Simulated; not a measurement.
# Ti2C: a trial structure relaxed, part 2 of 3

Aim: relax Ti2C from this start, anti-beta-cristobalite type (Fd-3m, No. 227), and see where it ends.

DFT r2SCAN, scalar-relativistic, plane waves, PAW. The steps go on from the part before.

## Step 3: Rough relaxation on the coarse mesh

Input file input.yaml:

```yaml
crystal:
  lattice:
    - [0.0, 3.5983866885, 3.5983866885]
    - [3.5983866885, 0.0, 3.5983866885]
    - [3.5983866885, 3.5983866885, 0.0]
  atoms:
    - { symbol: Ti, position: [0.625, 0.625, 0.625] }
    - { symbol: Ti, position: [0.125, 0.625, 0.625] }
    - { symbol: Ti, position: [0.625, 0.625, 0.125] }
    - { symbol: Ti, position: [0.625, 0.125, 0.625] }
    - { symbol: C, position: [0.5, 0.5, 0.5] }
    - { symbol: C, position: [0.75, 0.75, 0.75] }
basis:
  ecutwfc: 500
kpoints:
  mp_grid: { grid: [4, 4, 4] }
hamiltonian:
  xc: r2scan
scf:
  occupations: { method: gaussian, width: 0.1 }
  lower_state_search: "off"
output:
  forces: true
  stress: true
  eigenvalues: true
relax:
  adjacent_minimum: "off"
  f_tol: 0.04
  max_steps: 70
  cell: { stress_tol: 0.4 }
```

On the command line:

```
$ dft run input.yaml --threads 1 --pin off --max-ram 2560MiB --backend cpu --events-out ev --progress --plain --runs-dir out
```

Standard output:

```text
Warning: RAYON_NUM_THREADS=1 ignored (pool sized by the plan → 1); use --threads N
Engine: dft, x86_64-unknown-linux-gnu
Pseudopotentials: kind: paw
Pseudopotential: Ti, paw, valence charge 12, recommended cutoff 500 eV (meta_gga), Ti.paw
Pseudopotential: C, paw, valence charge 4, recommended cutoff 500 eV (meta_gga), C.paw
Functional definition: r2SCAN
  parameter k0 = 0.174
  parameter k1 = 0.065
  parameter a1 = 4.9479
  exchange = r2scan_x(k0 = k0, k1 = k1, a1 = a1)
  correlation = r2scan_c
Crystal: 6 atoms, lattice volume = 93.187 Å³
Basis set: ecut = 500 eV, 2421 PW (Γ), exchange–correlation on 160×160×160 points (64 copies of the dense FFT grid, shifted against one another)
Bands: 34, of which v1, the nominal top of the filled ones, is band 28 counted from 1 (27 counted from 0)
Symmetry: 48 space group operations
Space group: Fd-3m (ITA 227), of the structure as read, at distance tolerance 4.5e-5 Å
k-points: 8 of 64
Non-local potential: Ti, projectors of the file, l = 0: 3, l = 1: 2, l = 2: 3, l = 3: 1
Non-local potential: C, projectors of the file, l = 0: 2, l = 1: 2, l = 2: 1
PAW form: soft (Blöchl's): semilocal exchange-correlation on the pseudo side does not see the compensation charge
PAW frozen core: Ti, regenerated for the run's functional (the file was generated under x = pbe(κ = 0.804, μ = 0.2195149727645171), c = pbe(β = 0.06672455060314922))
PAW frozen core: C, regenerated for the run's functional (the file was generated under x = pbe(κ = 0.804, μ = 0.2195149727645171), c = pbe(β = 0.06672455060314922))
PAW one-centre angular grid: Ti, 590 points (default); XC on 160 Gauss nodes
PAW one-centre angular grid: C, 302 points (default); XC on 239 of its mesh's 2573 points in the sphere
Initial density: superposition of atomic densities (neutral atoms: chi_scale 0, normalization atom), corrected by the library's trained network
Initial wavefunctions: pseudopotential atomic-orbital guess
Functional: x = r2scan, c = r2scan; τ floored in thin density (d = 2e-4 eV/Å³)
SCF iter   1: F=-10489.681726 eV  HF=-10489.538942 eV  |F-HF|=1.43e-1  |Δ(HF+E_count)|=         —  Δρ=2.93e-2  dr2=7.48e-1  dr2_τ=2.05e0  ethr=1.77e-3  ⟨swp⟩=6.9  Hψ=1195  notcnv=0
preconditioner: auto → LDOS  [metal: Δε(μ)=0.093 eV  Ē_g=5.452 eV  σ=0.100 eV  W_gap=0.47  n_scr=26 (ndim 8)  ℏωp=18.8 eV  f_vac=0.099  D(μ)=11.22/eV (n_scr^D=168)  β→1.0]
SCF iter   2: F=-10490.000439 eV  HF=-10489.954343 eV  |F-HF|=4.61e-2  |Δ(HF+E_count)|=   4.15e-1  Δρ=1.15e-2  dr2=9.01e-2  dr2_τ=1.53e-2  ethr=1.34e-3  ⟨swp⟩=3.0  Hψ=619  notcnv=0  defer=3
SCF iter   3: F=-10489.997040 eV  HF=-10490.019735 eV  |F-HF|=2.27e-2  |Δ(HF+E_count)|=   6.54e-2  Δρ=6.58e-3  dr2=6.08e-2  dr2_τ=2.02e-3  ethr=1.61e-4  ⟨swp⟩=2.0  Hψ=532  notcnv=0  defer=3
SCF iter   4: F=-10490.030357 eV  HF=-10490.026753 eV  |F-HF|=3.60e-3  |Δ(HF+E_count)|=   7.02e-3  Δρ=1.54e-3  dr2=1.67e-3  dr2_τ=1.35e-4  ethr=1.09e-4  ⟨swp⟩=2.0  Hψ=429  notcnv=0  defer=3
SCF iter   5: F=-10490.031145 eV  HF=-10490.030865 eV  |F-HF|=2.80e-4  |Δ(HF+E_count)|=   4.11e-3  Δρ=4.94e-4  dr2=1.45e-4  dr2_τ=9.80e-6  ethr=2.98e-6  ⟨swp⟩=3.1  Hψ=545  notcnv=0  defer=3
SCF iter   6: F=-10490.031224 eV  HF=-10490.031208 eV  |F-HF|=1.55e-5  |Δ(HF+E_count)|=   3.43e-4  Δρ=1.66e-4  dr2=1.90e-5  dr2_τ=1.10e-6  ethr=2.58e-7  ⟨swp⟩=3.1  Hψ=610  notcnv=0  defer=3
SCF iter   7: F=-10490.031230 eV  HF=-10490.031228 eV  |F-HF|=2.35e-6  |Δ(HF+E_count)|=   1.96e-5  Δρ=3.35e-5  dr2=4.11e-7  dr2_τ=1.08e-7  ethr=3.39e-8  ⟨swp⟩=2.8  Hψ=562  notcnv=0  defer=3
SCF iter   8: F=-10490.031231 eV  HF=-10490.031231 eV  |F-HF|=8.11e-8  |Δ(HF+E_count)|=   2.64e-6  Δρ=7.32e-6  dr2=2.90e-8  dr2_τ=3.23e-9  ethr=1.79e-10  ⟨swp⟩=9.6  Hψ=1306  notcnv=0
SCF 1 converged in 8 iterations: F = -10490.031231 eV  dr2 = 2.90e-8
relax step   1: F+E_penalty+E_count = -10490.03123080 eV  Δ(F+E_penalty+E_count) = +0.000e0 eV  max|allowed force component| = 1.264e-16 eV/Å  Δτ_max = 0.0000 Å  P = +131.487 GPa  Ω = 93.187 Å³  (8 SCF iters, dr2 threshold 1.00e-7 eV, accepted)
Crystal: 6 atoms, lattice volume = 107.490 Å³
Basis set: ecut = 500 eV, 2733 PW (Γ), exchange–correlation on 160×160×160 points (64 copies of the dense FFT grid, shifted against one another)
Initial density: handed on by an earlier stage of this run
Initial wavefunctions: those handed on with the density
SCF iter   1: F=-10498.182470 eV  HF=-10499.043384 eV  |F-HF|=8.61e-1  |Δ(HF+E_count)|=         —  Δρ=3.45e-2  dr2=2.70e0  dr2_τ=1.52e0  ethr=3.10e-3  ⟨swp⟩=10.1  Hψ=1272  notcnv=0
preconditioner: auto → LDOS  [insulator: Δε(μ)=0.204 eV  Ē_g=4.689 eV  σ=0.100 eV  W_gap=0.85  n_scr=26 (ndim 8)  ℏωp=17.5 eV  f_vac=0.033  D(μ)=5.79/eV (n_scr^D=58)  ε∞_Penn≈15.0  β→1.0]
SCF iter   2: F=-10499.287365 eV  HF=-10499.498344 eV  |F-HF|=2.11e-1  |Δ(HF+E_count)|=   4.55e-1  Δρ=1.98e-2  dr2=4.13e-1  dr2_τ=1.15e-1  ethr=3.10e-3  ⟨swp⟩=3.4  Hψ=635  notcnv=0  defer=1
preconditioner: auto → Kerker (q_TF=auto, 2.447 Å⁻¹)  [metal: Δε(μ)=0.015 eV  Ē_g=5.219 eV  σ=0.100 eV  W_gap=0.09  n_scr=26 (ndim 8)  ℏωp=17.5 eV  f_vac=0.006  D(μ)=19.05/eV (n_scr^D=330)  β→0.5]
SCF iter   3: F=-10499.478574 eV  HF=-10499.497624 eV  |F-HF|=1.90e-2  |Δ(HF+E_count)|=   7.21e-4  Δρ=5.22e-3  dr2=5.58e-2  dr2_τ=2.07e-3  ethr=7.38e-4  ⟨swp⟩=2.2  Hψ=514  notcnv=0  defer=1
SCF iter   4: F=-10499.499943 eV  HF=-10499.501054 eV  |F-HF|=1.11e-3  |Δ(HF+E_count)|=   3.43e-3  Δρ=2.17e-3  dr2=4.20e-3  dr2_τ=4.34e-4  ethr=9.97e-5  ⟨swp⟩=2.0  Hψ=414  notcnv=0  defer=1
SCF iter   5: F=-10499.500267 eV  HF=-10499.502026 eV  |F-HF|=1.76e-3  |Δ(HF+E_count)|=   9.72e-4  Δρ=1.05e-3  dr2=2.62e-3  dr2_τ=6.12e-5  ethr=7.50e-6  ⟨swp⟩=3.0  Hψ=601  notcnv=0  defer=1
SCF iter   6: F=-10499.501378 eV  HF=-10499.501643 eV  |F-HF|=2.66e-4  |Δ(HF+E_count)|=   3.83e-4  Δρ=4.59e-4  dr2=5.56e-4  dr2_τ=7.74e-6  ethr=4.68e-6  ⟨swp⟩=2.0  Hψ=343  notcnv=0  defer=1
SCF iter   7: F=-10499.501557 eV  HF=-10499.501610 eV  |F-HF|=5.27e-5  |Δ(HF+E_count)|=   3.35e-5  Δρ=2.07e-4  dr2=1.06e-4  dr2_τ=1.07e-6  ethr=9.92e-7  ⟨swp⟩=2.0  Hψ=351  notcnv=0  defer=1
SCF iter   8: F=-10499.501605 eV  HF=-10499.501605 eV  |F-HF|=2.62e-7  |Δ(HF+E_count)|=   4.68e-6  Δρ=4.77e-5  dr2=5.78e-6  dr2_τ=1.61e-7  ethr=1.89e-7  ⟨swp⟩=2.0  Hψ=373  notcnv=0  defer=1
SCF iter   9: F=-10499.501608 eV  HF=-10499.501608 eV  |F-HF|=9.23e-8  |Δ(HF+E_count)|=   2.64e-6  Δρ=2.11e-5  dr2=4.43e-7  dr2_τ=2.13e-8  ethr=1.07e-9  ⟨swp⟩=6.1  Hψ=1366  notcnv=0
SCF 2 converged in 9 iterations: F = -10499.501608 eV  dr2 = 4.43e-7
relax step   2: F+E_penalty+E_count = -10499.50160761 eV  Δ(F+E_penalty+E_count) = -9.470e0 eV  max|allowed force component| = 2.097e-16 eV/Å  Δτ_max = 0.0000 Å  P = +84.317 GPa  Ω = 107.490 Å³  energy of the carried Pulay correction = -1.232e-2 eV  (9 SCF iters, dr2 threshold 6.00e-7 eV, accepted)
Crystal: 6 atoms, lattice volume = 123.188 Å³
Basis set: ecut = 500 eV, 3119 PW (Γ), exchange–correlation on 160×160×160 points (64 copies of the dense FFT grid, shifted against one another)
SCF iter   1: F=-10504.805070 eV  HF=-10505.513072 eV  |F-HF|=7.08e-1  |Δ(HF+E_count)|=         —  Δρ=3.04e-2  dr2=2.30e0  dr2_τ=1.21e0  ethr=3.10e-3  ⟨swp⟩=11.4  Hψ=1371  notcnv=0
preconditioner: auto → LDOS  [metal: Δε(μ)=0.097 eV  Ē_g=4.427 eV  σ=0.100 eV  W_gap=0.50  n_scr=26 (ndim 8)  ℏωp=16.4 eV  f_vac=0.054  D(μ)=9.78/eV (n_scr^D=112)  β→1.0]
SCF iter   2: F=-10505.862599 eV  HF=-10505.934496 eV  |F-HF|=7.19e-2  |Δ(HF+E_count)|=   4.21e-1  Δρ=1.50e-2  dr2=2.23e-1  dr2_τ=8.56e-2  ethr=3.10e-3  ⟨swp⟩=2.5  Hψ=527  notcnv=0  defer=1
SCF iter   3: F=-10505.952228 eV  HF=-10505.958176 eV  |F-HF|=5.95e-3  |Δ(HF+E_count)|=   2.37e-2  Δρ=3.52e-3  dr2=3.72e-2  dr2_τ=1.05e-3  ethr=3.98e-4  ⟨swp⟩=2.1  Hψ=512  notcnv=0  defer=1
SCF iter   4: F=-10505.968871 eV  HF=-10505.966724 eV  |F-HF|=2.15e-3  |Δ(HF+E_count)|=   8.55e-3  Δρ=1.20e-3  dr2=1.97e-3  dr2_τ=6.50e-5  ethr=6.64e-5  ⟨swp⟩=2.0  Hψ=403  notcnv=0  defer=1
SCF iter   5: F=-10505.969555 eV  HF=-10505.969482 eV  |F-HF|=7.24e-5  |Δ(HF+E_count)|=   2.76e-3  Δρ=3.63e-4  dr2=2.24e-4  dr2_τ=6.45e-6  ethr=3.52e-6  ⟨swp⟩=2.2  Hψ=441  notcnv=0  defer=1
SCF iter   6: F=-10505.969696 eV  HF=-10505.969671 eV  |F-HF|=2.44e-5  |Δ(HF+E_count)|=   1.89e-4  Δρ=1.38e-4  dr2=2.07e-5  dr2_τ=1.57e-6  ethr=4.00e-7  ⟨swp⟩=2.5  Hψ=470  notcnv=0  defer=1
SCF iter   7: F=-10505.969711 eV  HF=-10505.969705 eV  |F-HF|=6.67e-6  |Δ(HF+E_count)|=   3.32e-5  Δρ=3.94e-5  dr2=2.64e-6  dr2_τ=9.17e-8  ethr=3.70e-8  ⟨swp⟩=3.0  Hψ=586  notcnv=0  defer=1
SCF iter   8: F=-10505.969714 eV  HF=-10505.969713 eV  |F-HF|=3.57e-7  |Δ(HF+E_count)|=   8.67e-6  Δρ=1.56e-5  dr2=2.47e-7  dr2_τ=1.20e-8  ethr=1.07e-9  ⟨swp⟩=9.1  Hψ=1412  notcnv=0
SCF 3 converged in 8 iterations: F = -10505.969714 eV  dr2 = 2.47e-7
relax step   3: F+E_penalty+E_count = -10505.96971371 eV  Δ(F+E_penalty+E_count) = -6.468e0 eV  max|allowed force component| = 1.850e-16 eV/Å  Δτ_max = 0.0000 Å  P = +50.525 GPa  Ω = 123.188 Å³  energy of the carried Pulay correction = -2.399e-2 eV  (8 SCF iters, dr2 threshold 6.00e-7 eV, accepted)
[... 12 lines left out ...]
relax step   4: F+E_penalty+E_count = -10510.10680526 eV  Δ(F+E_penalty+E_count) = -4.137e0 eV  max|allowed force component| = 1.126e-16 eV/Å  Δτ_max = 0.0000 Å  P = +26.845 GPa  Ω = 140.803 Å³  energy of the carried Pulay correction = -3.526e-2 eV  (8 SCF iters, dr2 threshold 6.00e-7 eV, accepted)
[... 13 lines left out ...]
relax step   5: F+E_penalty+E_count = -10512.24753835 eV  Δ(F+E_penalty+E_count) = -2.141e0 eV  max|allowed force component| = 1.334e-16 eV/Å  Δτ_max = 0.0000 Å  P = +11.161 GPa  Ω = 159.522 Å³  energy of the carried Pulay correction = -4.556e-2 eV  (8 SCF iters, dr2 threshold 6.00e-7 eV, accepted)
[... 13 lines left out ...]
relax step   6: F+E_penalty+E_count = -10512.90091562 eV  Δ(F+E_penalty+E_count) = -6.534e-1 eV  max|allowed force component| = 9.252e-17 eV/Å  Δτ_max = 0.0000 Å  P = -0.222 GPa  Ω = 180.372 Å³  energy of the carried Pulay correction = -5.546e-2 eV  (8 SCF iters, dr2 threshold 6.00e-7 eV, accepted)
[... 13 lines left out ...]
relax step   7: F+E_penalty+E_count = -10513.18616149 eV  Δ(F+E_penalty+E_count) = -2.852e-1 eV  max|allowed force component| = 9.869e-17 eV/Å  Δτ_max = 0.0000 Å  P = +1.965 GPa  Ω = 180.372 Å³  stress off target by 1.97e0 GPa  SCF on the basis re-selected at this cell (its energy is not comparable with the rows above)  (8 SCF iters)
[... 13 lines left out ...]
relax step   8: F+E_penalty+E_count = -10513.21891497 eV  Δ(F+E_penalty+E_count) = -3.275e-2 eV  max|allowed force component| = 1.156e-16 eV/Å  Δτ_max = 0.0000 Å  P = +0.380 GPa  Ω = 185.077 Å³  energy of the carried Pulay correction = -1.218e-3 eV  (7 SCF iters, dr2 threshold 6.00e-7 eV, accepted)
iter 1 solved again at ethr=1.46e-6 eV; its pass at ethr=3.10e-3 eV (dr2=8.15e-4 eV) is discarded
SCF iter   1: F=-10513.220186 eV  HF=-10513.219989 eV  |F-HF|=1.96e-4  |Δ(HF+E_count)|=         —  Δρ=6.17e-5  dr2=4.94e-7  dr2_τ=3.45e-6  ethr=1.46e-6  ⟨swp⟩=3.5  Hψ=1861  notcnv=0
eigensolver tolerance schedule: the retry pair's looser diagonalisation over-reported the residual by 1649.55 of it (diagonalisation noise at 3.44 of the residual, at the tolerance the schedule requests for it); recorded, not acted on — ethr = c·dr2/N_el stays at c = 1.0e-1
preconditioner: auto → LDOS  [metal: Δε(μ)=0.038 eV  Ē_g=4.128 eV  σ=0.100 eV  W_gap=0.21  n_scr=26 (ndim 8)  ℏωp=13.4 eV  f_vac=0.163  D(μ)=20.95/eV (n_scr^D=282)  β→1.0]
SCF iter   2: F=-10513.220105 eV  HF=-10513.220106 eV  |F-HF|=3.33e-7  |Δ(HF+E_count)|=   1.16e-4  Δρ=7.98e-6  dr2=1.11e-7  dr2_τ=5.88e-9  ethr=8.82e-10  ⟨swp⟩=3.2  Hψ=602  notcnv=0
SCF iter   3: F=-10513.220105 eV  HF=-10513.220105 eV  |F-HF|=2.23e-9  |Δ(HF+E_count)|=   2.16e-7  Δρ=2.75e-6  dr2=1.04e-8  dr2_τ=3.15e-9  ethr=1.98e-10  ⟨swp⟩=3.9  Hψ=607  notcnv=0
SCF iter   4: F=-10513.220105 eV  HF=-10513.220105 eV  |F-HF|=3.09e-10  |Δ(HF+E_count)|=   8.40e-9  Δρ=6.57e-7  dr2=1.01e-9  dr2_τ=1.13e-10  ethr=6.86e-12  ⟨swp⟩=5.6  Hψ=978  notcnv=0
SCF 9 converged in 4 iterations: F = -10513.220105 eV  dr2 = 1.01e-9
relax step   9: F+E_penalty+E_count = -10513.22010546 eV  Δ(F+E_penalty+E_count) = -1.190e-3 eV  max|allowed force component| = 1.025e-16 eV/Å  Δτ_max = 0.0000 Å  P = +0.381 GPa  Ω = 185.077 Å³  stress off target by 3.81e-1 GPa  SCF on the basis re-selected at this cell (its energy is not comparable with the rows above)  (4 SCF iters)
basis re-selected at this cell: Δ(F+E_penalty+E_count) = -1.190e-3 eV, ΔP = +0.000 GPa vs the last step (what re-selecting the basis moved, of the pressure what is left beyond the Pulay correction that the steps carried, after the strain that the cell walked since its last selection, with what the two solves' SCF thresholds leave and, on support functions, any second-order correction that the steps lacked; it is no measure of the basis error at this ecutwfc). This SCF's stress stands 3.81e-1 GPa from its target on what of the cell is left free (relax.cell.stress_tol is 4.00e-1 GPa) and its largest allowed force component is 1.03e-16 eV/Å (relax.f_tol is 4.00e-2 eV/Å): within both
SCF converged after 4 iterations
Free energy (F): -10513.220105 eV
Harris-Foulkes:  -10513.220105 eV  (|F-HF|=3.09e-10)
Internal energy: -10513.115356 eV  (E = F + TS)
E sigma→0 (E₀):  -10513.167731 eV
Entropy (-TS):   -0.104749 eV (-17.458 meV/atom)
Fermi energy:    3.779844 eV
--- Per-component energies (eV) ---
  E_band       = -1192.878212
  E_kinetic    = 1258.397627
  E_local      = -7193.419172  (includes V_loc(G=0)·N_el)
  E_nonlocal   = 87.456609
  E_hartree    = 2997.278520
  E_xc         = -457.667536
  E_vxc        = -650.637496  (∫ρ·V_xc dr)
  E_paw        = -4428.536370  (= ΣΔE_a)
  E_vpaw       = -733.121738  (= ΣTr[D̂ρ^β])
  E_aug_tail   = 0.000384  (compensation charges beyond the density's cutoff)
  E_vtau       = 43.891000  (kinetic-family band-sum trace: ∫τ·v_τ [+ j·A + Jᵃ·Aᵃ] dr)
  E_ewald      = -2775.562043
  E_core_change = -1.063376  (= ΣΔE_core)
  E_smearing   = -0.104749  (= −TS)
  E_closure    = -0.000000  (closes the sum)
  Σ components = -10513.220105   (vs F -10513.220105, Δ=0.00e0)
--- Forces (eV/Å), atoms counted from 1 ---
  atom   1  Ti     0.00000000    -0.00000000     0.00000000
  atom   2  Ti     0.00000000    -0.00000000     0.00000000
  atom   3  Ti     0.00000000    -0.00000000    -0.00000000
  atom   4  Ti     0.00000000    -0.00000000    -0.00000000
  atom   5  C     -0.00000000     0.00000000     0.00000000
  atom   6  C      0.00000000    -0.00000000    -0.00000000
  max |Σ_I F_I| component: 3.70e-17 eV/Å
--- Stress (GPa, compression-positive) ---
        0.380724      -0.000000      -0.000000
       -0.000000       0.380724      -0.000000
       -0.000000      -0.000000       0.380724
  P = ⅓ Tr σ = 0.3807 GPa (3.807 kbar)
--- Band table (eV; the first three rows and the last of 8) ---
  k-point 0: bands = ["-56.0121", "-55.9804", "-55.9804", "-55.9804", "-31.3548", "-31.3231", "-31.3231", "-31.3231", "-31.3080", "-31.3080", "-31.2289", "-31.2289", "-31.2289", "-31.0072", "-31.0072", "-31.0072", "-8.1929", "-5.5110", "-0.9345", "-0.9345", "-0.9345", "1.6033", "2.3395", "2.3395", "2.3395", "3.3726", "3.3726", "3.6181", "3.6181", "3.6181", "4.4001", "4.4001", "4.4001", "5.2545"]
  k-point 1: bands = ["-56.0088", "-55.9838", "-55.9804", "-55.9804", "-31.3332", "-31.3170", "-31.3170", "-31.3052", "-31.3003", "-31.3003", "-31.2397", "-31.2397", "-31.2289", "-31.0489", "-31.0105", "-31.0105", "-7.9748", "-5.9010", "-0.7996", "-0.7996", "-0.4765", "1.5162", "1.8941", "1.8941", "2.1141", "3.5421", "3.5468", "3.5468", "3.7909", "3.7909", "4.3055", "4.3874", "4.3874", "5.0416"]
  k-point 2: bands = ["-56.0042", "-55.9884", "-55.9804", "-55.9804", "-31.3294", "-31.3147", "-31.3147", "-31.2768", "-31.2768", "-31.2625", "-31.2625", "-31.2487", "-31.2289", "-31.1112", "-31.0137", "-31.0137", "-7.6586", "-6.3686", "-0.6352", "-0.6352", "0.3766", "0.6587", "1.5053", "1.5053", "2.6489", "3.1477", "3.6441", "3.6441", "3.9666", "4.2427", "4.2427", "4.2879", "4.2879", "4.5412"]
  k-point 7: bands = ["-55.9963", "-55.9963", "-55.9804", "-55.9804", "-31.3069", "-31.3069", "-31.2975", "-31.2975", "-31.2710", "-31.2710", "-31.2525", "-31.2525", "-31.1781", "-31.1781", "-31.0217", "-31.0217", "-7.0611", "-7.0611", "-0.3316", "-0.3316", "0.6447", "0.6447", "0.9167", "0.9167", "3.4204", "3.4204", "3.5136", "3.5136", "3.9486", "3.9486", "4.0791", "4.0791", "4.5738", "4.5738"]
--- Relaxed structure (7 steps of the walk, 7 accepted, 2 SCFs on fresh bases) ---
  F+E_penalty+E_count = -10513.22010546 eV   max|allowed force component| = 1.025e-16 eV/Å   (the final SCF, on the basis selected at the relaxed cell)
  cell:  # Å, volume = 185.0768 Å³
    - [1.630518983494848e-33, 4.523146324115034, 4.523146324115034]
    - [4.523146324115034, -6.894674611694444e-34, 4.523146324115034]
    - [4.523146324115034, 4.523146324115034, -2.706916392475777e-35]
  atoms:
    - { symbol: Ti, position: [0.625, 0.625, 0.625] }
    - { symbol: Ti, position: [0.125, 0.625, 0.625] }
    - { symbol: Ti, position: [0.625, 0.625, 0.125] }
    - { symbol: Ti, position: [0.625, 0.125, 0.625] }
    - { symbol: C, position: [0.49999999999999994, 0.49999999999999994, 0.49999999999999994] }
    - { symbol: C, position: [0.75, 0.75, 0.75] }
```

It took 99 s on 1 thread of Intel Xeon Platinum 8259CL at 2.50GHz (Skylake/Cascade Lake), shared host; peak memory 0.98 GiB.

Step by step:

```
step  E - E(step 1) (eV/cell)  largest force component (eV/Å)  pressure (GPa)  volume (Å³)
   1                   0.0000                          0.0000          131.49        93.19
   2                  -9.4704                          0.0000           84.32       107.49
   3                 -15.9385                          0.0000           50.52       123.19
   4                 -20.0756                          0.0000           26.85       140.80
   5                 -22.2163                          0.0000           11.16       159.52
   6                 -22.8697                          0.0000           -0.22       180.37
   7                 -23.1549                          0.0000            1.97       180.37
   8                 -23.1877                          0.0000            0.38       185.08
   9                 -23.1889                          0.0000            0.38       185.08
```

Step 1 is the start. Steps 7, 9 each repeat the geometry before them on a plane-wave basis chosen anew, so the energy can jump there without any move.

Lengths and angles in the start's conventional setting:

|  | before | after | change |
| --- | --- | --- | --- |
| a (Å) | 7.197 | 9.046 | +25.7 % |
| b (Å) | 7.197 | 9.046 | +25.7 % |
| c (Å) | 7.197 | 9.046 | +25.7 % |
| volume (Å³/atom) | 15.53 | 30.85 | +98.6 % |
| shortest distance (Å) | 1.558 | 1.959 | +25.7 % |
| space group (0.01 Å) | Fd-3m | Fd-3m | same |

The run keeps the 48 symmetry operations of the start, so it could not have lowered the symmetry.

(Continued in part 3 of 3.)
